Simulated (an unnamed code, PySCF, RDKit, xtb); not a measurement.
# C2H4O3Zr: which of the isomers drawn lies lowest?, part 2 of 2

Which of a sample of isomers of C2H4O3Zr is the most stable in the gas at 298.15 K, and what are its properties? The sample is small against all isomers, and the most stable one of this formula need not be in it. One structure proposed beforehand is put among the starts (marked given), to see whether the search confirms or beats it.

xtb, the unnamed code and PySCF; isolated molecules.

**11. c561 at CCSD(T)/def2-SVP**

input.yaml

```yaml
crystal:
  periodic: [false, false, false]
  atoms:
    - symbol: C
      position_ang: [1.535170, -2.409336, -1.739460]
    - symbol: C
      position_ang: [0.952718, -1.461560, -1.255285]
    - symbol: O
      position_ang: [0.341214, -0.465691, -0.749371]
    - symbol: O
      position_ang: [-2.137615, 0.320549, 1.180803]
    - symbol: O
      position_ang: [0.626095, 1.882996, 1.462826]
    - symbol: Zr
      position_ang: [-0.559246, 0.936039, 0.313869]
    - symbol: H
      position_ang: [2.048849, -3.243943, -2.173306]
    - symbol: H
      position_ang: [-1.150009, 2.200087, -0.905598]
    - symbol: H
      position_ang: [-2.845701, -0.020043, 1.727000]
    - symbol: H
      position_ang: [1.188536, 2.260894, 2.138533]
basis:
  gaussian: {orbitals: def2-SVP}
correlation: {method: ccsd_t, frozen_orbitals: {C: 1, Zr: 0, O: 1, H: 0}}
```

The run is started by

```
$ dft run input.yaml --threads 2 --pin off --max-ram 5220MiB --events-out events.jsonl --progress --plain --runs-dir runs
```

Standard output, cut to the lines that bear on the results:

```text
Warning: RAYON_NUM_THREADS=2 ignored (pool sized by the plan → 2); use --threads N
Functional definition: HF
  name "HF"
[...]
1216 factors; integrals over basis functions are off by at most 9.7e-4 eV
[...]
mean field -9498.17125470 eV, -349.0513555184 hartree, gradient 1.7e-6 eV, S^2 0.000000; 0 other end points of the search recorded, 0 dependent functions left out
5 core orbitals not correlated: weight in the atoms' cores, before any rotation towards them, 1.000 or more for the frozen orbitals, at most 0.000 for the correlated occupied ones
reference -9498.17125470 eV, -349.0513555184 hartree; 21, 21 occupied and 95, 95 virtual orbitals, 1216 factors
second order -28.69541184 eV of doubles, -0.00000000 eV of singles
cycle   1  -28.20303363 eV  change    4.9e-1 eV  update   1.7e-1
[...]
cycle  11  -29.26779370 eV  change    4.9e-5 eV  update   1.1e-5
perturbative correction -0.98727266 eV, -0.0362816010 hartree
Total energy: -9528.42632105 eV, -350.1632086994 hartree
```

It took 41 s on 2 threads of Arm Neoverse V2, shared host; peak memory 0.85 GiB.

**12. The ranking**

Energies in kcal/mol from c663; G adds the thermal terms to the CCSD(T)/def2-SVP + MP2/def2-TZVPP - MP2/def2-SVP energy.

```csv
label,SMILES,spin,PBE0-D4/def2-SVP,HF/def2-SVP,MP2/def2-SVP,CCSD(T)/def2-SVP + MP2/def2-TZVPP - MP2/def2-SVP,G,share at equilibrium,T1
c663,[CH][C][Zr]([OH])([OH])[OH] ‡,singlet,0.0,0.0,0.0,0.0,0.0,100.0 %,0.018
c561,[CH][C][O][ZrH]([OH])[OH] ‡,singlet,26.1,28.9,34.2,36.4,35.1,< 0.1 %,0.019
```

‡ marks the bonded skeleton alone, with all bonds drawn single: no Lewis structure was assigned that passes a check against the bond lengths.

Lowest found: c663, `[CH][C][Zr]([OH])([OH])[OH]` ‡, a singlet. Bond lengths: C1–C2 1.226 Å, C2–Zr6 2.217 Å, O3–Zr6 1.914 Å, O4–Zr6 1.914 Å, O5–Zr6 1.914 Å, C1–H7 1.077 Å, O3–H8 0.956 Å, O4–H9 0.956 Å, O5–H10 0.956 Å. Some angles: C1–C2–Zr6 179.9°, C2–Zr6–O3 107.6°, C2–Zr6–O4 107.6°, C2–Zr6–O5 107.6°, O3–Zr6–O4 111.3°, O3–Zr6–O5 111.3°, O4–Zr6–O5 111.3°, C2–C1–H7 180.0°, Zr6–O3–H8 172.7°, Zr6–O4–H9 172.7°.

```xyz
10

C     1.2962   -2.1988   -1.2095
C     0.7584   -1.2668   -0.6208
O    -0.8573    1.6441   -0.8750
O    -1.6497   -0.3046    1.4819
O     1.1092    1.2332    1.5634
Zr   -0.2124    0.4176    0.4450
H     1.7683   -3.0168   -1.7263
H    -1.2183    2.3245   -1.4405
H    -2.3898   -0.5506    2.0340
H     1.6818    1.7158    2.1567
```

‡ marks the bonded skeleton alone, with all bonds drawn single: no Lewis structure was assigned that passes a check against the bond lengths.

**13. Density, orbitals and dipole (PBE0/def2-SVPD)**

input.yaml

```yaml
basis:
  gaussian:
    orbitals: def2-SVPD
crystal:
  periodic: [false, false, false]
  atoms:
    - {symbol: C, position_ang: [1.296196, -2.198751, -1.209498]}
    - {symbol: C, position_ang: [0.758441, -1.266846, -0.620788]}
    - {symbol: O, position_ang: [-0.857286, 1.644105, -0.875050]}
    - {symbol: O, position_ang: [-1.649706, -0.304610, 1.481878]}
    - {symbol: O, position_ang: [1.109178, 1.233166, 1.563365]}
    - {symbol: Zr, position_ang: [-0.212391, 0.417579, 0.444956]}
    - {symbol: H, position_ang: [1.768284, -3.016826, -1.726281]}
    - {symbol: H, position_ang: [-1.218303, 2.324525, -1.440464]}
    - {symbol: H, position_ang: [-2.389766, -0.550591, 2.033961]}
    - {symbol: H, position_ang: [1.681844, 1.715826, 2.156729]}
hamiltonian:
  xc: {name: PBE0}
output: {forces: true, orbitals: {seedname: orbitals}}
```

The run is started by

```
$ dft run input.yaml --threads 2 --pin off --max-ram 5220MiB --events-out events.jsonl --progress --plain --runs-dir runs
```

Standard output, cut to the lines that bear on the results:

```text
Warning: RAYON_NUM_THREADS=2 ignored (pool sized by the plan → 2); use --threads N
[... 2 set-up lines as earlier in the session ...]
[...]
1505 factors; their error is unknown
[...]
mean field -9549.16406271 eV, -350.9253066487 hartree, gradient 2.1e-5 eV, S^2 0.000000; 0 other end points of the search recorded, 0 dependent functions left out
[...]
reference -9549.16411992 eV, -350.9253087510 hartree; 26, 26 occupied and 149, 149 virtual orbitals, 1505 factors
Total energy: -9549.16411992 eV, -350.9253087510 hartree
Atom 0 at     1.296196    -2.198751    -1.209498 Å, force     0.002643    -0.004600    -0.002957 eV/Å
Atom 1 at     0.758441    -1.266846    -0.620788 Å, force     0.015246    -0.026483    -0.016788 eV/Å
Atom 2 at    -0.857286     1.644105    -0.875050 Å, force    -0.122254     0.232070    -0.224082 eV/Å
Atom 3 at    -1.649706    -0.304610     1.481878 Å, force    -0.262964    -0.112623     0.192628 eV/Å
Atom 4 at     1.109178     1.233166     1.563365 Å, force     0.225105     0.158911     0.207656 eV/Å
Atom 5 at    -0.212391     0.417579     0.444956 Å, force     0.096637    -0.167869    -0.106331 eV/Å
Atom 6 at     1.768284    -3.016826    -1.726281 Å, force    -0.017467     0.030052     0.018826 eV/Å
Atom 7 at    -1.218303     2.324525    -1.440464 Å, force     0.043100    -0.081244     0.067151 eV/Å
Atom 8 at    -2.389766    -0.550591     2.033961 Å, force     0.088330     0.029111    -0.065472 eV/Å
Atom 9 at     1.681844     1.715826     2.156729 Å, force    -0.068375    -0.057325    -0.070632 eV/Å
Dipole moment:    -0.216779     0.376444     0.238260 e Å
```

Run time: 7.8 s. Hardware: 2 threads of Arm Neoverse V2, shared host.

**14. Electronic excitations (TD-PBE0/def2-SVPD)**

An in-house driver calls PySCF's response routines at TD-PBE0/def2-SVPD; it has no typed input.

Standard output:

```text
coarse grid: 44000 points
cycle   1  E = -350.0448508436  dE = -5.256e+00  |g| = 1.790e+00  |ddm| = 7.177e+00
cycle   2  E = -345.2115189618  dE =  4.833e+00  |g| = 4.083e+00  |ddm| = 4.655e+01
cycle   3  E = -350.7888424370  dE = -5.577e+00  |g| = 7.125e-01  |ddm| = 4.598e+01
cycle   4  E = -350.8773461646  dE = -8.850e-02  |g| = 4.567e-01  |ddm| = 2.278e+00
cycle   5  E = -350.9207198228  dE = -4.337e-02  |g| = 1.267e-01  |ddm| = 7.779e-01
cycle   6  E = -350.9245673654  dE = -3.848e-03  |g| = 5.758e-02  |ddm| = 2.332e-01
cycle   7  E = -350.9252311214  dE = -6.638e-04  |g| = 1.958e-02  |ddm| = 1.015e-01
cycle   8  E = -350.9253360491  dE = -1.049e-04  |g| = 3.053e-03  |ddm| = 4.863e-02
cycle   9  E = -350.9253390044  dE = -2.955e-06  |g| = 8.229e-04  |ddm| = 1.269e-02
final grid: 91936 points
cycle  10  E = -350.9253477726  dE = -1.875e-09  |g| = 9.763e-04  |ddm| = 5.943e-03
cycle  11  E = -350.9253474955  dE =  2.771e-07  |g| = 1.526e-03  |ddm| = 4.181e-03
cycle  12  E = -350.9253479893  dE = -4.938e-07  |g| = 2.026e-04  |ddm| = 1.838e-03
cycle  13  E = -350.9253479985  dE = -9.184e-09  |g| = 2.697e-05  |ddm| = 5.388e-04
cycle  14  E = -350.9253479987  dE = -2.004e-10  |g| = 4.324e-06  |ddm| = 5.920e-05
converged SCF energy = -350.9253479987

Static polarisability (au): isotropic 75.973, principal 66.574 66.581 94.763

Singlet excitations
state   eV       nm        f      main configurations
  1   5.1111    242.6   0.00000   H->L 0.47, H-1->L+1 0.47
  2   5.2660    235.4   0.00034   H-1->L+1 0.47, H->L 0.47
  3   5.2661    235.4   0.00034   H-1->L 0.47, H->L+1 0.47
  4   6.5658    188.8   0.01621   H-1->L+2 0.58, H->L+2 0.36
  5   6.5659    188.8   0.01624   H->L+2 0.58, H-1->L+2 0.36
  6   6.6042    187.7   0.37308   H->L+1 0.40, H-1->L 0.40
  7   6.8324    181.5   0.00057   H-2->L 0.91
  8   6.8325    181.5   0.00057   H-2->L+1 0.91

Triplet excitations (Tamm-Dancoff, eV): 4.2808 4.6399 4.6401
```

The roots found:

```csv
excited state,energy (eV),strength
1,5.111,0.0000
2,5.266,0.0003
3,5.266,0.0003
4,6.566,0.0162
5,6.566,0.0162
6,6.604,0.3731
7,6.832,0.0006
8,6.832,0.0006
```

**15. The cation at the same geometry (PBE0/def2-SVPD)**

Edit input.yaml of step 13 so:

```diff
@@ -1,4 +1 @@
-basis:
-  gaussian:
-    orbitals: def2-SVPD
 crystal:
@@ -16,4 +13,10 @@
     - {symbol: H, position_ang: [1.681844, 1.715826, 2.156729]}
+basis:
+  gaussian:
+    orbitals: def2-SVPD
+total_charge: 1
+magnetization:
+  spin_polarized: true
+  initial_magnetization: 1
 hamiltonian:
-  xc: {name: PBE0}
-output: {forces: true, orbitals: {seedname: orbitals}}
+  xc: pbe0
```

The run is started by

```
$ dft run input.yaml --threads 2 --pin off --max-ram 5220MiB --events-out events.jsonl --progress --plain --runs-dir runs
```

Standard output, cut to the lines that bear on the results:

```text
Warning: RAYON_NUM_THREADS=2 ignored (pool sized by the plan → 2); use --threads N
[... 2 set-up lines as earlier in the session ...]
[...]
1505 factors; their error is unknown
[...]
mean field -9539.36302803 eV, -350.5651252674 hartree, gradient 3.0e-6 eV, S^2 0.754526; 9 other end points of the search recorded, 0 dependent functions left out
reference -9539.36307545 eV, -350.5651270104 hartree; 26, 25 occupied and 149, 150 virtual orbitals, 1505 factors
Total energy: -9539.36307545 eV, -350.5651270104 hartree
```

Run time: 4.2 min. Hardware: 2 threads of Arm Neoverse V2, shared host; peak memory 0.88 GiB.

Difference from the parent: 9.80 eV.

**16. The anion at the same geometry (PBE0/def2-SVPD)**

Edit input.yaml of step 15 so:

```diff
@@ -14,9 +14,6 @@
 basis:
-  gaussian:
-    orbitals: def2-SVPD
-total_charge: 1
-magnetization:
-  spin_polarized: true
-  initial_magnetization: 1
-hamiltonian:
-  xc: pbe0
+  gaussian: {orbitals: def2-SVPD}
+total_charge: -1
+magnetization: {spin_polarized: true, initial_magnetization: 1}
+hamiltonian: {xc: pbe0}
+scf: {lower_state_search: off}
```

The run is started by

```
$ dft run input.yaml --threads 2 --pin off --max-ram 5220MiB --events-out events.jsonl --progress --plain --runs-dir runs
```

Standard output, cut to the lines that bear on the results:

```text
Warning: RAYON_NUM_THREADS=2 ignored (pool sized by the plan → 2); use --threads N
[... 2 set-up lines as earlier in the session ...]
[...]
1505 factors; their error is unknown
[...]
mean field -9548.46232519 eV, -350.8995182705 hartree, gradient 1.6e-6 eV, S^2 0.750182; 0 other end points of the search recorded, 0 dependent functions left out
reference -9548.46236955 eV, -350.8995199007 hartree; 27, 26 occupied and 148, 149 virtual orbitals, 1505 factors
Total energy: -9548.46236955 eV, -350.8995199007 hartree
Checks for a lower state left out: stability, starts, cluster_reference, orbital_swaps, neighbouring_geometries, increment
```

Run time: 43 s. Hardware: 2 threads of Arm Neoverse V2, shared host; peak memory 0.82 GiB.

Parent less the species with the added electron: -0.70 eV. The extra electron isn't bound at this geometry, so the number measures the basis, not the molecule.

**17. The triplet at the same geometry (PBE0/def2-SVPD)**

Edit input.yaml of step 16 so:

```diff
@@ -14,6 +14,8 @@
 basis:
-  gaussian: {orbitals: def2-SVPD}
-total_charge: -1
-magnetization: {spin_polarized: true, initial_magnetization: 1}
-hamiltonian: {xc: pbe0}
-scf: {lower_state_search: off}
+  gaussian:
+    orbitals: def2-SVPD
+magnetization:
+  spin_polarized: true
+  initial_magnetization: 2
+hamiltonian:
+  xc: {name: PBE0}
```

The run is started by

```
$ dft run input.yaml --threads 2 --pin off --max-ram 5220MiB --events-out events.jsonl --progress --plain --runs-dir runs
```

Standard output, cut to the lines that bear on the results:

```text
Warning: RAYON_NUM_THREADS=2 ignored (pool sized by the plan → 2); use --threads N
[... 2 set-up lines as earlier in the session ...]
[...]
1505 factors; their error is unknown
[...]
mean field -9544.65781458 eV, -350.7597050842 hartree, gradient 2.7e-6 eV, S^2 2.006309; 8 other end points of the search recorded, 0 dependent functions left out
reference -9544.65786903 eV, -350.7597070854 hartree; 27, 25 occupied and 148, 150 virtual orbitals, 1505 factors
Total energy: -9544.65786903 eV, -350.7597070854 hartree
```

Wall time 3.2 min (2 threads of Arm Neoverse V2, shared host); peak memory 0.84 GiB.

It lies 4.51 eV above the singlet.

**18. What came out**

What follows sums up all 2 parts.

| quantity | value |
| --- | --- |
| lowest structure found | [CH][C][Zr]([OH])([OH])[OH] ‡, singlet |
| next finalist | [CH][C][O][ZrH]([OH])[OH] ‡, singlet, 35.1 kcal/mol higher in G |
| share at equilibrium, among the finalists | 100.0 % |
| funnel | 10 starts, 7 minima at GFN2-xTB, 6 screening runs, 3 relaxed, 2 ranked |
| dipole moment (PBE0/def2-SVPD) | 2.38 D |
| HOMO energy (PBE0/def2-SVPD) | -7.59 eV |
| LUMO energy (PBE0/def2-SVPD) | -0.73 eV |
| HOMO–LUMO gap (PBE0/def2-SVPD) | 6.86 eV |
| lowest excitation (TD-PBE0/def2-SVPD) | 5.11 eV (f = 0.000) |
| lowest triplet excitation, same level, Tamm-Dancoff | 4.28 eV |
| vertical ionisation energy | 9.80 eV |
| vertical electron affinity | -0.70 eV (unbound: the value depends on the basis) |
| vertical triplet less singlet | +4.51 eV |

**Reading.** The search ends on `[CH][C][Zr]([OH])([OH])[OH]` ‡. Among the finalists first place is clear (35.1 kcal/mol); structures outside the list aren't covered. PBE0-D4/def2-SVP, HF/def2-SVP and MP2/def2-SVP already put its bonding pattern lowest among the structures in one piece. Spin-orbit coupling, which matters for elements this heavy, is left out. One minimum inside the window was never screened. The structure proposed beforehand is the winner. Lowest found is not proven lowest: the search is finite, and each finalist counts with one conformer. Only 1 drawn pattern was tried, so whole families of isomers are missing, and the result ranks this sample alone.

‡ marks the bonded skeleton alone, with all bonds drawn single: no Lewis structure was assigned that passes a check against the bond lengths.
